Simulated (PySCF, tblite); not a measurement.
# C4H7FOSi: geometry, infrared bands and NMR shifts

What infrared bands and NMR shifts should C4H7FOSi (`O=C([SiH3])C/C=C\F`) show?

Programs: tblite 0.8.0 and PySCF 2.14.0, with density-fitted response routines of our own. Each step states its level of theory. These are calculated values for one molecule in the gas phase, unless marked as measured. Atoms are numbered from 0 throughout.

## (1) The starting structure

14 atoms, charge 0, multiplicity 1; geometry from: force field or distance geometry start.

Bonds of the start (Å): O0–C1 1.23, C1–Si2 1.87, C1–C3 1.52, C3–C4 1.52, C4–C5 1.32, C5–F6 1.35, Si2–H7 1.49, Si2–H8 1.49, Si2–H9 1.50, C3–H10 1.09, C3–H11 1.09, C4–H12 1.09, C5–H13 1.08.

## (2) Geometry optimisation with GFN2-xTB

What the job is given:

```
{"job": {"kind": "relax", "xc": "GFN2-xTB", "basis": "xTB"}, "charge": 0, "multiplicity": 1}
O     -1.753600    -1.080000    -0.226600
C     -1.003500    -0.128200    -0.406500
Si    -1.759700     1.579000    -0.547100
C      0.503700    -0.236600    -0.561900
C      1.033200    -1.339800     0.331900
C      1.876700    -1.141000     1.332400
F      2.343200     0.086700     1.646100
H     -0.842100     2.501200    -1.278700
H     -2.011500     2.196900     0.782800
H     -3.054500     1.571200    -1.304900
H      0.721200    -0.475000    -1.603500
H      0.980000     0.707900    -0.310600
H      0.680500    -2.346800     0.130000
H      2.285800    -1.896000     1.994600
```

Command:

```bash
> OMP_NUM_THREADS=1 python probes_run.py task.json out
```

This one command runs all jobs of the session in turn.

Standard output:

```text
step      E/eV     max force
  0    -614.93489    2.107
  1    -615.00702    1.446
  2    -615.04387    0.407
  3    -615.05107    0.223
  4    -615.05621    0.160
  5    -615.05865    0.199
  6    -615.06057    0.123
  7    -615.06196    0.100
  8    -615.06334    0.093
  9    -615.06420    0.087
 10    -615.06491    0.067
 11    -615.06551    0.082
 12    -615.06601    0.073
 13    -615.06630    0.040
 14    -615.06646    0.030
 15    -615.06659    0.036
 16    -615.06674    0.042
 17    -615.06687    0.033
 18    -615.06699    0.030
 19    -615.06711    0.026
 20    -615.06725    0.037
 21    -615.06739    0.041
 22    -615.06752    0.034
 23    -615.06764    0.031
 24    -615.06775    0.031
 25    -615.06787    0.034
 26    -615.06799    0.033
 27    -615.06810    0.028
 28    -615.06824    0.041
 29    -615.06841    0.045
 30    -615.06864    0.047
 31    -615.06895    0.052
 32    -615.06935    0.060
 33    -615.06982    0.059
 34    -615.07033    0.061
 35    -615.07082    0.054
 36    -615.07131    0.068
 37    -615.07183    0.081
 38    -615.07238    0.072
 39    -615.07299    0.069
 40    -615.07375    0.085
 41    -615.07470    0.096
 42    -615.07584    0.122
 43    -615.07701    0.114
 44    -615.07808    0.070
 45    -615.07901    0.078
 46    -615.07943    0.116
 47    -615.08052    0.099
 48    -615.08111    0.060
 49    -615.08173    0.040
 50    -615.08194    0.041
 51    -615.08238    0.042
 52    -615.08262    0.027
 53    -615.08271    0.021
 54    -615.08277    0.025
 55    -615.08284    0.025
 56    -615.08293    0.024
 57    -615.08301    0.017
 58    -615.08307    0.022
 59    -615.08311    0.023
 60    -615.08316    0.022
 61    -615.08323    0.018
 62    -615.08330    0.028
 63    -615.08337    0.030
 64    -615.08345    0.024
 65    -615.08353    0.021
 66    -615.08361    0.021
 67    -615.08366    0.014
 68    -615.08370    0.015
 69    -615.08374    0.013
 70    -615.08377    0.013
 71    -615.08380    0.011
 72    -615.08382    0.011
 73    -615.08384    0.011
 74    -615.08387    0.013
 75    -615.08391    0.017
 76    -615.08397    0.018
 77    -615.08402    0.016
 78    -615.08404    0.008
```

Step by step: (not every step is listed)

```
step  energy from step 0 (eV)  largest force (eV/Å)
   0                   0.0000                2.1071
   1                  -0.0721                1.4461
   2                  -0.1090                0.4074
   3                  -0.1162                0.2233
   4                  -0.1213                0.1596
   5                  -0.1238                0.1986
   6                  -0.1257                0.1228
   7                  -0.1271                0.0997
   8                  -0.1285                0.0929
  14                  -0.1316                0.0300
  20                  -0.1324                0.0370
  26                  -0.1331                0.0331
  32                  -0.1345                0.0602
  38                  -0.1375                0.0719
  44                  -0.1432                0.0698
  50                  -0.1471                0.0411
  56                  -0.1480                0.0242
  62                  -0.1484                0.0281
  68                  -0.1488                0.0154
  73                  -0.1490                0.0110
  74                  -0.1490                0.0127
  75                  -0.1490                0.0173
  76                  -0.1491                0.0180
  77                  -0.1491                0.0157
  78                  -0.1491                0.0077
```

Close pairs (by a distance rule), those that changed most:

```
  bond  before (Å)  after (Å)  change (Å)
C1–Si2       1.872      1.927      +0.055
Si2–H9       1.500      1.456      -0.044
Si2–H7       1.493      1.464      -0.029
Si2–H8       1.488      1.462      -0.026
 C3–C4       1.515      1.492      -0.024
 O0–C1       1.225      1.208      -0.017
C4–H12       1.086      1.078      -0.008
C3–H10       1.090      1.096      +0.005
```

The end geometry stands in the next job.

## (3) Harmonic vibrations with GFN2-xTB

What the job is given:

```
{"job": {"kind": "ir", "xc": "GFN2-xTB", "basis": "xTB"}, "charge": 0, "multiplicity": 1}
O     -1.699228    -1.052388    -0.110860
C     -1.029530    -0.073586    -0.339388
Si    -1.847272     1.625263    -0.738029
C      0.491012    -0.099443    -0.327887
C      1.052952    -1.318041     0.323191
C      1.942281    -1.300426     1.297875
F      2.468494    -0.151334     1.767545
H     -1.050802     2.251526    -1.794583
H     -1.770123     2.417610     0.488135
H     -3.221074     1.382809    -1.156424
H      0.789635    -0.061809    -1.381456
H      0.860230     0.808967     0.151580
H      0.662279    -2.267863    -0.005692
H      2.350467    -2.161758     1.803828
```

Standard output:

```text
mode    cm-1     km/mol
  1      30.5      5.22
  2      36.7      0.96
  3      53.8      0.47
  4     141.1      5.14
  5     220.8      4.60
  6     242.0      8.66
  7     347.8      7.62
  8     390.9      9.61
  9     438.4     16.33
 10     534.0     46.29
 11     558.0     43.48
 12     624.9     10.69
 13     727.7     18.02
 14     760.5    258.45
 15     761.9    168.92
 16     773.2    261.43
 17     816.7     18.40
 18     865.0      0.63
 19     884.3      4.86
 20     965.2     44.55
 21    1023.7     45.87
 22    1083.4     52.10
 23    1131.3     21.25
 24    1205.9     21.83
 25    1258.8      8.99
 26    1310.7     88.25
 27    1417.8      7.47
 28    1721.4     19.16
 29    1734.0    231.50
 30    2268.8    266.78
 31    2284.7    224.80
 32    2336.7    268.82
 33    2926.8     15.35
 34    2987.5     13.50
 35    3089.6     11.53
 36    3111.2     16.26
```

The strongest bands and the atoms that carry them (share of the mass-weighted mode):

```
cm⁻¹  km/mol                                  atoms
 760   258.4                       H8 48 %, H9 37 %
 762   168.9                       H7 55 %, H9 35 %
 773   261.4              H7 37 %, H8 37 %, H9 15 %
1311    88.2  H12 22 %, H13 20 %, H11 18 %, C5 13 %
1734   231.5                       C1 56 %, O0 38 %
2269   266.8                                H7 97 %
2285   224.8                                H8 97 %
2337   268.8                                H9 96 %
```

## (4) Chemical shifts: PBE0/pcSseg-1

The job, as its differences from that of step 3:

```diff
@@ -1,2 +1,2 @@
-{"job": {"kind": "ir", "xc": "GFN2-xTB", "basis": "xTB"}, "charge": 0, "multiplicity": 1}
+{"job": {"kind": "nmr", "xc": "PBE0", "basis": "pcSseg-1"}, "charge": 0, "multiplicity": 1}
 O     -1.699228    -1.052388    -0.110860
```

With the program's defaults for keys left out, this is: GIAO PBE0/pcSseg-1 NMR shielding, non-relativistic, gas phase.

Standard output:

```text
coarse grid: 12480 points
cycle   1  E = -620.4220289279  dE =  8.374e-01  |g| = 8.289e-01  |ddm| = 3.359e+00
cycle   2  E = -619.9849452537  dE =  4.371e-01  |g| = 1.701e+00  |ddm| = 2.450e+00
cycle   3  E = -620.5490079674  dE = -5.641e-01  |g| = 1.866e-01  |ddm| = 1.975e+00
cycle   4  E = -620.5543846282  dE = -5.377e-03  |g| = 9.198e-02  |ddm| = 2.059e-01
cycle   5  E = -620.5558360766  dE = -1.451e-03  |g| = 2.031e-02  |ddm| = 6.981e-02
cycle   6  E = -620.5559244189  dE = -8.834e-05  |g| = 8.215e-03  |ddm| = 2.206e-02
cycle   7  E = -620.5559379617  dE = -1.354e-05  |g| = 2.387e-03  |ddm| = 7.645e-03
cycle   8  E = -620.5559390709  dE = -1.109e-06  |g| = 7.011e-04  |ddm| = 2.321e-03
final grid: 117176 points
cycle   9  E = -620.6133882308  dE = -1.336e-05  |g| = 1.171e-02  |ddm| = 2.246e-02
cycle  10  E = -620.6133145557  dE =  7.368e-05  |g| = 2.304e-02  |ddm| = 2.695e-02
cycle  11  E = -620.6134143475  dE = -9.979e-05  |g| = 2.059e-03  |ddm| = 1.884e-02
cycle  12  E = -620.6134152719  dE = -9.244e-07  |g| = 3.287e-04  |ddm| = 1.693e-03
cycle  13  E = -620.6134152848  dE = -1.287e-08  |g| = 1.466e-04  |ddm| = 3.404e-04
cycle  14  E = -620.6134152880  dE = -3.133e-09  |g| = 2.612e-05  |ddm| = 1.233e-04
cycle  15  E = -620.6134152881  dE = -1.191e-10  |g| = 1.366e-05  |ddm| = 3.619e-05
converged SCF energy = -620.6134152881

GIAO shielding tensors (ppm)
atom      isotropic    diamagn.    paramagn.     s11        s22        s33       span
  0 O     -500.546     401.166    -901.711  -1369.010   -507.027    374.400   1743.410
  1 C      -53.858     250.310    -304.168   -147.546   -107.518     93.490    241.035
  2 Si     437.510     880.142    -442.632    392.007    452.195    468.327     76.320
  3 C      137.221     253.832    -116.610     98.107    135.515    178.042     79.936
  4 C       76.211     256.964    -180.753    -30.553     96.105    163.082    193.634
  5 C       29.304     244.641    -215.337    -63.362     72.799     78.475    141.837
  6 F      296.409     475.724    -179.315    186.804    281.903    420.519    233.715
  7 H       27.407      29.141      -1.734     24.396     27.109     30.717      6.320
  8 H       27.624      29.058      -1.434     24.868     26.581     31.424      6.556
  9 H       27.940      28.601      -0.661     24.576     26.269     32.974      8.398
 10 H       28.762      31.421      -2.659     24.955     28.891     32.439      7.484
 11 H       27.387      33.255      -5.868     23.038     27.547     31.576      8.538
 12 H       26.127      31.354      -5.227     24.396     25.947     28.038      3.642
 13 H       24.868      27.436      -2.568     21.868     25.460     27.276      5.408
```

Wall time 55 s (1 thread of Intel Xeon at 2.50GHz, shared host); peak memory 0.74 GiB.

The references, computed at this level on geometries of the same kind, shield at (ppm): 1H TMS 31.72, 13C TMS 186.9, 29Si TMS 349.2, 19F CFCl3 170.9, 17O H2O 336.1. Their shielding less the atom's gives the shift. The references are single molecules in the gas phase, so shifts against H2O, NH3 or PH3 are not on the usual liquid scales. Atoms listed in one row are averaged.

```
     atoms                             environment  σ (ppm)  δ (ppm)  δ scaled to CDCl3
        C1                         carbonyl carbon    -53.9    240.8              233.1
        C5                               alkene CH     29.3    157.6              151.9
        C4                               alkene CH     76.2    110.7              106.1
        C3                 sp3 CH2 α to a carbonyl    137.2     49.7               46.6
       H13                hydrogen on an alkene CH    24.87     6.85               6.56
       H12                hydrogen on an alkene CH    26.13     5.59               5.38
H7, H8, H9       hydrogen on a silicon bonded to C    27.66     4.06                  –
  H10, H11  hydrogen on an sp3 CH2 α to a carbonyl    28.07     3.64               3.54
        O0                         carbonyl oxygen   -500.5    836.6                  –
       Si2                silicon bonded to C, 3 H    437.5    -88.4                  –
        F6                        vinylic fluorine    296.4   -125.5                  –
```

The scaled column applies a straight-line fit of computed shieldings to shifts measured in CDCl3, and one for carbons that bear F (root-mean-square error 0.16 ppm for H, 1.9 ppm for C).

Charges from the same density, by scheme (e):

```
atoms  Mulliken    IAO  Hirshfeld  ESP fit
   O0     -0.34  -0.38      -0.22    -0.44
   C1      0.00   0.15       0.09     0.31
  Si2      0.47   0.53       0.31     0.31
   C3     -0.22  -0.32      -0.08     0.36
   C4     -0.26  -0.20      -0.07    -0.43
   C5      0.27   0.13       0.04     0.00
   F6     -0.29  -0.28      -0.09    -0.14
```

Mayer bond orders: O0–C1 1.98, C1–Si2 0.84, C1–C3 0.91, C3–C4 1.02, C4–C5 1.89, C5–F6 0.95.

## (5) Outcome

```
                                                              quantity                          value
                             strongest single infrared mode (GFN2-xTB)          2337 cm⁻¹, 269 km/mol
                                          zero-point energy (GFN2-xTB)                  58.7 kcal/mol
                                13C shifts against TMS (PBE0/pcSseg-1)  240.8, 157.6, 110.7, 49.7 ppm
1H shifts against TMS (PBE0/pcSseg-1, means over atoms taken as alike)     6.85, 5.59, 4.06, 3.64 ppm
                                17O shifts against H2O (PBE0/pcSseg-1)                      836.6 ppm
                               29Si shifts against TMS (PBE0/pcSseg-1)                      -88.4 ppm
                              19F shifts against CFCl3 (PBE0/pcSseg-1)                     -125.5 ppm
```

What this shows: Relaxing lowered the energy by 0.149 eV in 78 steps; the bonded pair that moved most is C1–Si2, from 1.872 to 1.927 Å. All 36 modes are real, so the xTB geometry is a minimum. The strongest single mode, at 2337 cm⁻¹, moves mainly H9. Unscaled tight-binding wavenumbers are off by several per cent, some by more. Its intensities can rank the bands wrongly. At PBE0/pcSseg-1: Shielding is most anisotropic at O0 (span 1743 ppm, paramagnetic term -902 ppm).
